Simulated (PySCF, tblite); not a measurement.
# C₂H₇BO: changes of charge

Wanted: changes of charge for C₂H₇BO (`[H]B([H])OCC`).

Computed with tblite 0.8.0 and PySCF 2.14.0 and routines of our own; the level stands in each step. Atoms count from 0.

### 1 The starting structure

11 atoms, charge 0, multiplicity 1; geometry from: start built from the parent or by distance geometry.

### 2 Relaxing the molecule with GFN2-xTB

What the job is given:

```
{"job": {"kind": "relax", "xc": "GFN2-xTB", "basis": "xTB"}, "charge": 0, "multiplicity": 1}
B      0.913100     1.419000    -0.956800
H      1.969500     1.046600    -0.697000
H      0.734400     2.201000    -1.800700
O     -0.188900     1.029800    -0.337100
C     -0.197000     0.052800     0.728900
C     -0.710100    -1.285600     0.186300
H      0.813900    -0.055500     1.126600
H     -0.852300     0.441000     1.504800
H     -0.723300    -2.015400     1.002600
H     -1.705500    -1.173400    -0.217600
H     -0.043000    -1.655000    -0.592000
```

Run with:

```sh
OMP_NUM_THREADS=1 python redox_run.py task.json out
```

The driver reads the jobs from task.json and runs them one after another.

Output:

```text
step      E/eV     max force
  0    -358.86259    1.051
  1    -358.89484    0.278
  2    -358.89849    0.127
  3    -358.89930    0.067
  4    -358.89987    0.056
  5    -358.90019    0.047
  6    -358.90046    0.040
  7    -358.90056    0.020
  8    -358.90059    0.014
  9    -358.90061    0.011
 10    -358.90063    0.015
 11    -358.90065    0.010
```

Along the way:

```
step  energy from step 0 (eV)  largest force (eV/Å)
   0                   0.0000                1.0509
   1                  -0.0322                0.2781
   2                  -0.0359                0.1271
   3                  -0.0367                0.0669
   4                  -0.0373                0.0560
   5                  -0.0376                0.0468
   6                  -0.0379                0.0405
   7                  -0.0380                0.0199
   8                  -0.0380                0.0142
   9                  -0.0380                0.0112
  10                  -0.0380                0.0154
  11                  -0.0381                0.0100
```

Distances of close pairs at the start and the end, largest changes first:

```
 bond  before (Å)  after (Å)  change (Å)
O3–C4       1.446      1.410      -0.036
B0–H1       1.150      1.183      +0.033
C4–H7       1.087      1.096      +0.009
C5–H8       1.095      1.087      -0.008
C4–C5       1.533      1.525      -0.008
B0–H2       1.164      1.172      +0.007
C5–H9       1.080      1.087      +0.007
C4–H6       1.092      1.098      +0.006
```

The end geometry stands in the next job.

### 3 Infrared spectrum with GFN2-xTB

What the job is given:

```
{"job": {"kind": "ir", "xc": "GFN2-xTB", "basis": "xTB"}, "charge": 0, "multiplicity": 1}
B      0.899816     1.424040    -0.958546
H      1.981808     1.034488    -0.682013
H      0.722072     2.208939    -1.809945
O     -0.183640     1.014629    -0.324389
C     -0.191053     0.057759     0.711146
C     -0.702138    -1.282432     0.193448
H      0.817181    -0.062886     1.127798
H     -0.856756     0.436799     1.495139
H     -0.728452    -2.007087     1.003030
H     -1.703078    -1.169455    -0.215651
H     -0.044920    -1.649442    -0.591934
```

Output:

```text
mode    cm-1     km/mol
  1      57.1      0.23
  2     209.6      0.03
  3     334.9      1.51
  4     384.8      2.84
  5     522.4      1.50
  6     834.5      4.88
  7     862.7      1.24
  8     890.1    131.62
  9     969.3     47.16
 10    1052.9     26.97
 11    1097.9     15.26
 12    1158.6     25.10
 13    1184.1      7.06
 14    1253.6     12.15
 15    1326.6     63.75
 16    1364.6    179.82
 17    1400.2      6.18
 18    1472.8      0.30
 19    1479.5      3.84
 20    1494.5      2.90
 21    2518.0    182.14
 22    2633.4    168.98
 23    2897.8     51.46
 24    2928.0     38.10
 25    3037.7     26.62
 26    3044.4     23.82
 27    3046.7     26.83
ZPE 236.004  H(298)-E 252.887  G(298)-E 163.616 kJ/mol  S 299.42 J/(mol K)
```

The strongest bands and the atoms that carry them (share of the mass-weighted mode):

```
cm⁻¹  km/mol                               atoms
 890   131.6           H1 37 %, H2 34 %, B0 26 %
 969    47.2  H1 26 %, H2 24 %, B0 18 %, O3 13 %
1327    63.8           H6 45 %, C4 19 %, H7 18 %
1365   179.8           B0 39 %, O3 33 %, H7 11 %
2518   182.1                             H1 92 %
2633   169.0                             H2 91 %
2898    51.5                             H6 87 %
2928    38.1                             H7 88 %
```

### 4 Geometry optimisation at PBE0-D3(BJ)/ma-def2-SVP

The job, as its differences from that of step 3:

```diff
@@ -1,2 +1,2 @@
-{"job": {"kind": "ir", "xc": "GFN2-xTB", "basis": "xTB"}, "charge": 0, "multiplicity": 1}
+{"job": {"xc": "PBE0", "basis": "ma-def2-SVP", "d3": "d3bj", "grid": 1, "kind": "geom"}, "charge": 0, "multiplicity": 1}
 B      0.899816     1.424040    -0.958546
```

Output:

```text
step   0  E = -180.17757532  max force = 0.015726
step   1  E = -180.17992129  max force = 0.002350
step   2  E = -180.17996240  max force = 0.000240
step   3  E = -180.17998838  max force = 0.000775
step   4  E = -180.17998010  max force = 0.001343
step   5  E = -180.17998666  max force = 0.000692
step   6  E = -180.17998068  max force = 0.000306
step   7  E = -180.17997876  max force = 0.000347
optimisation converged
```

Run time: 21 s. Hardware: 1 thread of Arm Neoverse V1, shared host; peak memory 0.41 GiB.

Along the way:

```
step  energy from step 0 (eV)  largest force component (eV/Å)
   0                   0.0000                          0.8087
   1                  -0.0638                          0.1208
   2                  -0.0650                          0.0123
   3                  -0.0657                          0.0399
   4                  -0.0654                          0.0691
   5                  -0.0656                          0.0356
   6                  -0.0655                          0.0157
   7                  -0.0654                          0.0178
```

Distances of close pairs at the start and the end, largest changes first:

```
  bond  before (Å)  after (Å)  change (Å)
 B0–H2       1.172      1.209      +0.037
 B0–H1       1.183      1.216      +0.033
 B0–O3       1.320      1.340      +0.020
 C4–C5       1.525      1.511      -0.014
 C5–H8       1.087      1.101      +0.014
 C5–H9       1.087      1.100      +0.013
C5–H10       1.088      1.101      +0.013
 C4–H6       1.098      1.105      +0.007
```

The final coordinates are the input of the step that follows.

```
                         at the end point                 value
  point group (found at 0.08 Å tolerance)                    C1
rotational constants (GHz, main isotopes)  23.587, 4.543, 4.424
                        dipole moment (D)                  1.85
```

### 5 Single point (C2H7BO): PBE0-D3(BJ)/ma-def2-SVP

Geometry: PBE0-D3(BJ)/ma-def2-SVP.

What the job is given:

```
{"job": {"kind": "sp", "xc": "PBE0", "basis": "ma-def2-SVP", "d3": "d3bj", "grid": 2}, "charge": 0, "multiplicity": 1}
B      0.959521     1.477769    -0.924092
H      2.053834     1.114137    -0.538511
H      0.815177     2.294187    -1.803756
O     -0.150001     0.969162    -0.370243
C     -0.131557    -0.005471     0.656257
C     -0.813896    -1.272688     0.196876
H      0.911289    -0.203349     0.961896
H     -0.661138     0.423822     1.522767
H     -0.846405    -2.005861     1.017445
H     -1.846307    -1.066585    -0.122752
H     -0.276182    -1.727280    -0.649092
```

Output:

```text
coarse grid: 8688 points
cycle   1  E = -180.0921393673  dE =  1.845e-01  |g| = 5.120e-01  |ddm| = 3.125e+00
cycle   2  E = -180.0044355939  dE =  8.770e-02  |g| = 8.497e-01  |ddm| = 1.135e+00
cycle   3  E = -180.1448675201  dE = -1.404e-01  |g| = 8.041e-02  |ddm| = 7.206e-01
cycle   4  E = -180.1461525535  dE = -1.285e-03  |g| = 2.674e-02  |ddm| = 8.732e-02
cycle   5  E = -180.1463239598  dE = -1.714e-04  |g| = 4.395e-03  |ddm| = 2.743e-02
cycle   6  E = -180.1463287869  dE = -4.827e-06  |g| = 8.038e-04  |ddm| = 6.288e-03
final grid: 82440 points
cycle   7  E = -180.1799693138  dE = -1.654e-05  |g| = 9.092e-03  |ddm| = 2.801e-02
cycle   8  E = -180.1799501722  dE =  1.914e-05  |g| = 1.369e-02  |ddm| = 1.582e-02
cycle   9  E = -180.1799860540  dE = -3.588e-05  |g| = 1.329e-03  |ddm| = 9.882e-03
cycle  10  E = -180.1799864754  dE = -4.214e-07  |g| = 1.385e-04  |ddm| = 1.319e-03
cycle  11  E = -180.1799864798  dE = -4.398e-09  |g| = 3.626e-05  |ddm| = 2.035e-04
converged SCF energy = -180.1799864798
```

Wall time 2.1 s (1 thread of Arm Neoverse V1, shared host); peak memory 0.5 GiB.

### 6 Single point (C₂H₇BO− (doublet)): PBE0-D3(BJ)/ma-def2-SVP

Geometry: PBE0-D3(BJ)/ma-def2-SVP, that of another charge or spin state.

The job, as its differences from that of step 5:

```diff
@@ -1,2 +1,2 @@
-{"job": {"kind": "sp", "xc": "PBE0", "basis": "ma-def2-SVP", "d3": "d3bj", "grid": 2}, "charge": 0, "multiplicity": 1}
+{"job": {"kind": "sp", "xc": "PBE0", "basis": "ma-def2-SVP", "d3": "d3bj", "grid": 2}, "charge": -1, "multiplicity": 2}
 B      0.959521     1.477769    -0.924092
```

Output:

```text
final grid: 82440 points
cycle   1  E = -180.0283422275  dE =  8.069e-02  |g| = 3.690e-01  |ddm| = 7.992e+01
cycle   2  E = -179.8878946414  dE =  1.404e-01  |g| = 6.242e-01  |ddm| = 7.991e+01
cycle   3  E = -180.1313497077  dE = -2.435e-01  |g| = 1.026e-01  |ddm| = 2.532e+00
cycle   4  E = -180.1431375703  dE = -1.179e-02  |g| = 4.284e-02  |ddm| = 5.598e+00
cycle   5  E = -180.1445858997  dE = -1.448e-03  |g| = 1.213e-02  |ddm| = 8.131e-01
cycle   6  E = -180.1448602686  dE = -2.744e-04  |g| = 7.774e-03  |ddm| = 6.733e-01
cycle   7  E = -180.1449211425  dE = -6.087e-05  |g| = 4.822e-03  |ddm| = 3.206e-01
cycle   8  E = -180.1449478545  dE = -2.671e-05  |g| = 2.637e-03  |ddm| = 3.574e-01
cycle   9  E = -180.1449629741  dE = -1.512e-05  |g| = 5.597e-04  |ddm| = 5.345e-01
cycle  10  E = -180.1449656563  dE = -2.682e-06  |g| = 3.341e-04  |ddm| = 2.417e-01
cycle  11  E = -180.1449676815  dE = -2.025e-06  |g| = 2.660e-04  |ddm| = 2.767e-01
cycle  12  E = -180.1449687655  dE = -1.084e-06  |g| = 1.350e-04  |ddm| = 2.403e-01
cycle  13  E = -180.1449691261  dE = -3.606e-07  |g| = 5.561e-05  |ddm| = 1.688e-01
cycle  14  E = -180.1449691791  dE = -5.296e-08  |g| = 3.537e-05  |ddm| = 6.671e-02
cycle  15  E = -180.1449691865  dE = -7.376e-09  |g| = 1.597e-05  |ddm| = 1.950e-02
converged SCF energy = -180.1449691865
```

Wall time 6.5 s (1 thread of Arm Neoverse V1, shared host); peak memory 0.51 GiB.

### 7 Single point (C₂H₇BO− (doublet)): PBE0-D3(BJ)/ma-def2-SVP in acetonitrile

Geometry: PBE0-D3(BJ)/ma-def2-SVP, that of another charge or spin state.

The job, as its differences from that of step 6:

```diff
@@ -1,2 +1,2 @@
-{"job": {"kind": "sp", "xc": "PBE0", "basis": "ma-def2-SVP", "d3": "d3bj", "grid": 2}, "charge": -1, "multiplicity": 2}
+{"job": {"kind": "sp", "xc": "PBE0", "basis": "ma-def2-SVP", "d3": "d3bj", "grid": 2, "solvent": "acetonitrile"}, "charge": -1, "multiplicity": 2}
 B      0.959521     1.477769    -0.924092
```

Output:

```text
final grid: 82440 points
cycle   1  E = -180.2074975128  dE =  3.587e-03  |g| = 1.952e-01  |ddm| = 7.805e-01
cycle   2  E = -180.1938273100  dE =  1.367e-02  |g| = 2.724e-01  |ddm| = 6.787e-01
cycle   3  E = -180.2302600147  dE = -3.643e-02  |g| = 3.166e-02  |ddm| = 3.442e-01
cycle   4  E = -180.2307911292  dE = -5.311e-04  |g| = 4.098e-03  |ddm| = 5.726e-02
cycle   5  E = -180.2308027430  dE = -1.161e-05  |g| = 9.508e-04  |ddm| = 5.432e-02
cycle   6  E = -180.2308039456  dE = -1.203e-06  |g| = 5.670e-04  |ddm| = 1.921e-02
cycle   7  E = -180.2308044314  dE = -4.858e-07  |g| = 1.760e-04  |ddm| = 1.216e-02
cycle   8  E = -180.2308046400  dE = -2.086e-07  |g| = 8.282e-05  |ddm| = 9.947e-03
cycle   9  E = -180.2308047699  dE = -1.299e-07  |g| = 5.409e-05  |ddm| = 8.948e-03
cycle  10  E = -180.2308048522  dE = -8.229e-08  |g| = 3.276e-05  |ddm| = 9.331e-03
cycle  11  E = -180.2308048804  dE = -2.818e-08  |g| = 2.102e-05  |ddm| = 6.714e-03
cycle  12  E = -180.2308048855  dE = -5.083e-09  |g| = 8.687e-06  |ddm| = 3.462e-03
converged SCF energy = -180.2308048855
```

Wall time 5.7 s (1 thread of Arm Neoverse V1, shared host); peak memory 0.57 GiB.

### 8 Single point (C2H7BO): PBE0-D3(BJ)/ma-def2-SVP in acetonitrile

Geometry: PBE0-D3(BJ)/ma-def2-SVP.

The job, as its differences from that of step 7:

```diff
@@ -1,2 +1,2 @@
-{"job": {"kind": "sp", "xc": "PBE0", "basis": "ma-def2-SVP", "d3": "d3bj", "grid": 2, "solvent": "acetonitrile"}, "charge": -1, "multiplicity": 2}
+{"job": {"kind": "sp", "xc": "PBE0", "basis": "ma-def2-SVP", "d3": "d3bj", "grid": 2, "solvent": "acetonitrile"}, "charge": 0, "multiplicity": 1}
 B      0.959521     1.477769    -0.924092
```

Output:

```text
final grid: 82440 points
cycle   1  E = -180.1833640927  dE = -3.598e-04  |g| = 1.234e-02  |ddm| = 1.616e-01
cycle   2  E = -180.1833384585  dE =  2.563e-05  |g| = 1.849e-02  |ddm| = 3.085e-02
cycle   3  E = -180.1834020466  dE = -6.359e-05  |g| = 1.620e-03  |ddm| = 1.340e-02
cycle   4  E = -180.1834026536  dE = -6.071e-07  |g| = 3.757e-04  |ddm| = 2.569e-03
cycle   5  E = -180.1834026882  dE = -3.454e-08  |g| = 1.853e-04  |ddm| = 8.262e-04
cycle   6  E = -180.1834026967  dE = -8.566e-09  |g| = 2.351e-05  |ddm| = 2.363e-04
converged SCF energy = -180.1834026967
```

It took 2.2 s on 1 thread of Arm Neoverse V1, shared host; peak memory 0.57 GiB.

### 9 Relaxing the molecule with GFN2-xTB

This step treats C2H7BO− (doublet), labelled `[BH2-]OCC` (the label fixes atoms and charge, not where charge and spin sit).

What the job is given:

```
{"job": {"kind": "relax", "xc": "GFN2-xTB", "basis": "xTB"}, "charge": -1, "multiplicity": 2}
B      0.975800     1.471700    -0.929400
H      2.043100     1.122800    -0.561500
H      0.832600     2.286600    -1.800600
O     -0.152500     0.983800    -0.390800
C     -0.134800    -0.009300     0.667600
C     -0.824900    -1.274400     0.188100
H      0.911700    -0.197500     0.950900
H     -0.649700     0.432800     1.527800
H     -0.837400    -2.012700     1.016200
H     -1.855700    -1.069300    -0.117400
H     -0.283100    -1.731200    -0.656000
```

Output:

```text
step      E/eV     max force
  0    -359.56752    7.825
  1    -360.26764    1.082
  2    -360.30494    0.640
  3    -360.34563    0.348
  4    -360.35295    0.309
  5    -360.36111    0.246
  6    -360.36774    0.235
  7    -360.37622    0.400
  8    -360.39148    0.733
  9    -360.40475    1.260
 10    -360.44600    1.186
 11    -360.49677    1.132
 12    -360.52222    0.920
 13    -360.61146    0.645
 14    -360.62613    0.419
 15    -360.64094    0.253
 16    -360.64969    0.218
 17    -360.65910    0.138
 18    -360.66081    0.130
 19    -360.66276    0.098
 20    -360.66390    0.095
 21    -360.66510    0.087
 22    -360.66578    0.069
 23    -360.66631    0.056
 24    -360.66674    0.064
 25    -360.66719    0.063
 26    -360.66764    0.053
 27    -360.66808    0.057
 28    -360.66852    0.056
 29    -360.66906    0.067
 30    -360.66977    0.073
 31    -360.67073    0.095
 32    -360.67202    0.119
 33    -360.67364    0.118
 34    -360.67564    0.121
 35    -360.67824    0.143
 36    -360.68250    0.181
 37    -360.68961    0.204
 38    -360.69617    0.225
 39    -360.69960    0.187
 40    -360.70293    0.087
 41    -360.70393    0.083
 42    -360.70413    0.110
 43    -360.70517    0.059
 44    -360.70546    0.044
 45    -360.70573    0.032
 46    -360.70590    0.037
 47    -360.70606    0.033
 48    -360.70620    0.027
 49    -360.70630    0.024
 50    -360.70637    0.018
 51    -360.70641    0.015
 52    -360.70643    0.015
 53    -360.70646    0.015
 54    -360.70648    0.010
```

Step by step: (not every step is listed)

```
step  energy from step 0 (eV)  largest force (eV/Å)
   0                   0.0000                7.8254
   1                  -0.7001                1.0817
   2                  -0.7374                0.6397
   3                  -0.7781                0.3481
   4                  -0.7854                0.3086
   5                  -0.7936                0.2459
   6                  -0.8002                0.2346
   7                  -0.8087                0.4004
   8                  -0.8240                0.7327
  12                  -0.9547                0.9198
  16                  -1.0822                0.2175
  20                  -1.0964                0.0950
  24                  -1.0992                0.0636
  28                  -1.1010                0.0562
  32                  -1.1045                0.1190
  36                  -1.1150                0.1810
  40                  -1.1354                0.0873
  44                  -1.1379                0.0440
  48                  -1.1387                0.0266
  49                  -1.1388                0.0239
  50                  -1.1388                0.0183
  51                  -1.1389                0.0149
  52                  -1.1389                0.0146
  53                  -1.1389                0.0148
  54                  -1.1390                0.0099
```

Distances of close pairs at the start and the end, largest changes first:

```
 bond  before (Å)  after (Å)  change (Å)
B0–O3       1.342      1.565      +0.223
O3–C4       1.451      1.356      -0.095
B0–H1       1.182      1.248      +0.066
C4–C5       1.519      1.546      +0.028
B0–H2       1.201      1.224      +0.023
C5–H8       1.110      1.091      -0.019
C4–H7       1.096      1.113      +0.018
C4–H6       1.100      1.117      +0.017
```

The final coordinates are the input of the step that follows.

(Part 1 of 3 ends here.)
